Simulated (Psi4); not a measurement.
**ZnH2O (SMILES [OH][ZnH]): CCSD(T)/3-21G (sweep point 2)**

What is the energy change on altering one bond length of ZnH2O at CCSD(T)/3-21G (sweep point 2)? 

The results are computed with Psi4 1.11.

5 further runs of the same task are left out: 5 that didn't finish.

## 1. The system as given

ZnH2O has 4 atoms, charge 0, and is taken as a singlet. SMILES: `[OH][ZnH]`. The shape is that of a PBE0-D4/def2-TZVP optimisation.

Bond lengths: O1–Zn2 1.774 Å, O1–H3 0.958 Å, Zn2–H4 1.514 Å. Angles: O1–Zn2–H4 176.0°, Zn2–O1–H3 117.8°.

## 2. The energy at CCSD(T)/3-21G (sweep point 2)

The input, h2ozn.dat:

```
memory 1600 mb

molecule {
  O      0.383200    -0.976300     0.546000
  Zn     0.072800     0.593300    -0.221100
  H     -0.305200    -1.640400     0.498600
  H     -0.095300     1.963200    -0.843900
  units angstrom
  symmetry c1
}

set basis 3-21G
set puream true
set scf_type pk
set num_frozen_docc 6

energy("ccsd(t)")
```

The run is started by

```console
$ psi4 -i h2ozn.dat -o h2ozn.out -n 1
```

h2ozn.out:

```text
[...]
  Running in c1 symmetry.
[...]
  Nuclear repulsion =   94.584574519002743
[...]
  Multiplicity = 1
[...]
  Nalpha       = 20
  Nbeta        = 20
[...]
    Number of basis functions: 40
[...]
   @RHF iter   1: -1843.23373563570590   -3.06655e+00   7.15887e-02 ADIIS/DIIS
[...]
   @RHF iter  12: -1844.58744220586777   -6.82121e-12   8.03880e-09 DIIS
[...]
    Orbital Energies [Eh]
    ---------------------
    Doubly Occupied:
       1A   -351.046076     2A    -44.152763     3A    -38.656710
       4A    -38.656517     5A    -38.654745     6A    -20.384352
       7A     -5.593807     8A     -3.783950     9A     -3.783127
      10A     -3.783082    11A     -1.242917    12A     -0.707423
      13A     -0.700341    14A     -0.697679    15A     -0.697665
      16A     -0.695262    17A     -0.565363    18A     -0.450222
      19A     -0.428009    20A     -0.421486
[...]
  @RHF Final Energy: -1844.58744220586777
   => Energetics <=
    Nuclear Repulsion Energy =             94.5845745190027429
    One-Electron Energy =               -2768.1410440329182165
    Two-Electron Energy =                 828.9690273080477709
    Total Energy =                      -1844.5874422058677737
[...]
 Multipole Moments:
 ------------------------------------------------------------------------------------
     Multipole            Electronic (a.u.)      Nuclear  (a.u.)        Total (a.u.)
 ------------------------------------------------------------------------------------
 L = 1.  Multiply by 2.5417464519 to convert [e a0] to [Debye]
 Dipole X            :         -0.2695519           -0.4117220           -0.6812740
 Dipole Y            :          1.3517696           -1.3983409           -0.0465713
 Dipole Z            :         -0.6617437            0.3711492           -0.2905946
 Magnitude           :                                                    0.7421242
[...]
      * MP2 total energy                      = -1844.935883386985552
[...]
      * CCSD total energy                     = -1844.923959252231953
[...]
      * CCSD(T) total energy                  = -1844.928777095178930
[...]
```

It took 7.2 s on 1 thread of AMD EPYC 7R43 (Zen 3), shared host; peak memory 0.2 GiB.

## 3. The distorted shape at the same level

The input, h2ozn.dat:

```
memory 1600 mb

molecule {
  0 1
  O      0.517676    -2.072186     1.044225
  Zn     0.207276    -0.502586     0.277125
  H     -0.170724    -2.736286     0.996825
  H     -0.095300     1.963200    -0.843900
  symmetry c1
}

set {
  basis 3-21G
  puream true
  scf_type pk
  num_frozen_docc 6
}

e, wfn = energy('ccsd(t)', return_wfn=True)
```

The run is started by

```console
$ psi4 -n 1 h2ozn.dat h2ozn.out
```

h2ozn.out:

```text
[...]
  Running in c1 symmetry.
[...]
  Nuclear repulsion =   89.545598925074046
[...]
  Multiplicity = 1
[...]
  Nalpha       = 20
  Nbeta        = 20
[...]
    Number of basis functions: 40
[...]
   @RHF iter   1: -1842.78808474043944   -2.97119e+00   7.24808e-02 DIIS/ADIIS
[...]
   @RHF iter  14: -1844.48890458126630   -9.09495e-13   7.55492e-09 DIIS
[...]
    Orbital Energies [Eh]
    ---------------------
    Doubly Occupied:
       1A   -351.075040     2A    -44.178622     3A    -38.683430
       4A    -38.683252     5A    -38.680737     6A    -20.409628
       7A     -5.625674     8A     -3.818802     9A     -3.818121
      10A     -3.814954    11A     -1.265700    12A     -0.738775
      13A     -0.733228    14A     -0.733215    15A     -0.732770
      16A     -0.727602    17A     -0.590259    18A     -0.460524
      19A     -0.451512    20A     -0.316907
[...]
  @RHF Final Energy: -1844.48890458126630
   => Energetics <=
    Nuclear Repulsion Energy =             89.5455989250740458
    One-Electron Energy =               -2756.9915014749303737
    Two-Electron Energy =                 822.9569979685900307
    Total Energy =                      -1844.4889045812662971
[...]
 Multipole Moments:
 ------------------------------------------------------------------------------------
     Multipole            Electronic (a.u.)      Nuclear  (a.u.)        Total (a.u.)
 ------------------------------------------------------------------------------------
 L = 1.  Multiply by 2.5417464519 to convert [e a0] to [Debye]
 Dipole X            :         -0.0564835           -0.5408205           -0.5973041
 Dipole Y            :         -0.4359998           -0.3462776           -0.7822774
 Dipole Z            :          0.1481762           -0.1071526            0.0410236
 Magnitude           :                                                    0.9850955
[...]
      * MP2 total energy                      = -1844.843894651651681
[...]
      * CCSD total energy                     = -1844.847386807604835
[...]
      * CCSD(T) total energy                  = -1844.853699944850405
[...]
```

Run time: 8.1 s. Hardware: 1 thread of AMD EPYC 7R43 (Zen 3), shared host; peak memory 0.19 GiB.

## 4. What came out

Level: CCSD(T)/3-21G (sweep point 2), 6 core orbitals frozen.

```
                                                          quantity           value
                                         first shape: total energy  -1844.92878 Eh
                  first shape: HOMO energy (Hartree–Fock orbitals)       -11.47 eV
                  first shape: LUMO energy (Hartree–Fock orbitals)         1.65 eV
                first shape: HOMO–LUMO gap (Hartree–Fock orbitals)        13.12 eV
          first shape: correlation energy (6 core orbitals frozen)      -341.3 mEh
                                       first shape: (T) correction       -4.82 mEh
                                        first shape: T1 diagnostic           0.016
                                     distorted shape: total energy  -1844.85370 Eh
              distorted shape: HOMO energy (Hartree–Fock orbitals)        -8.62 eV
              distorted shape: LUMO energy (Hartree–Fock orbitals)         0.41 eV
            distorted shape: HOMO–LUMO gap (Hartree–Fock orbitals)         9.04 eV
      distorted shape: correlation energy (6 core orbitals frozen)      -364.8 mEh
                                   distorted shape: (T) correction       -6.31 mEh
                                    distorted shape: T1 diagnostic           0.021
energy change with the Zn2–H4 bond stretched from 1.514 to 2.725 Å        2.043 eV
```

One bond (distorted shape) is far stretched, which a spin-restricted single reference describes badly; perturbation theory on it can break down and give far too much correlation. With the Zn2–H4 bond stretched from 1.514 to 2.725 Å the energy rises by 2.04 eV (47 kcal/mol). The first shape isn't relaxed at this level, so the change isn't measured from a minimum. A restricted reference can't describe the breaking bond well at this length. The triples (first shape) make up 1.4 % of the correlation energy. The T1 diagnostic (distorted shape) of 0.021 is above the customary mark for such species, so a single reference may not serve. The triples (distorted shape) make up 1.7 % of the correlation energy.
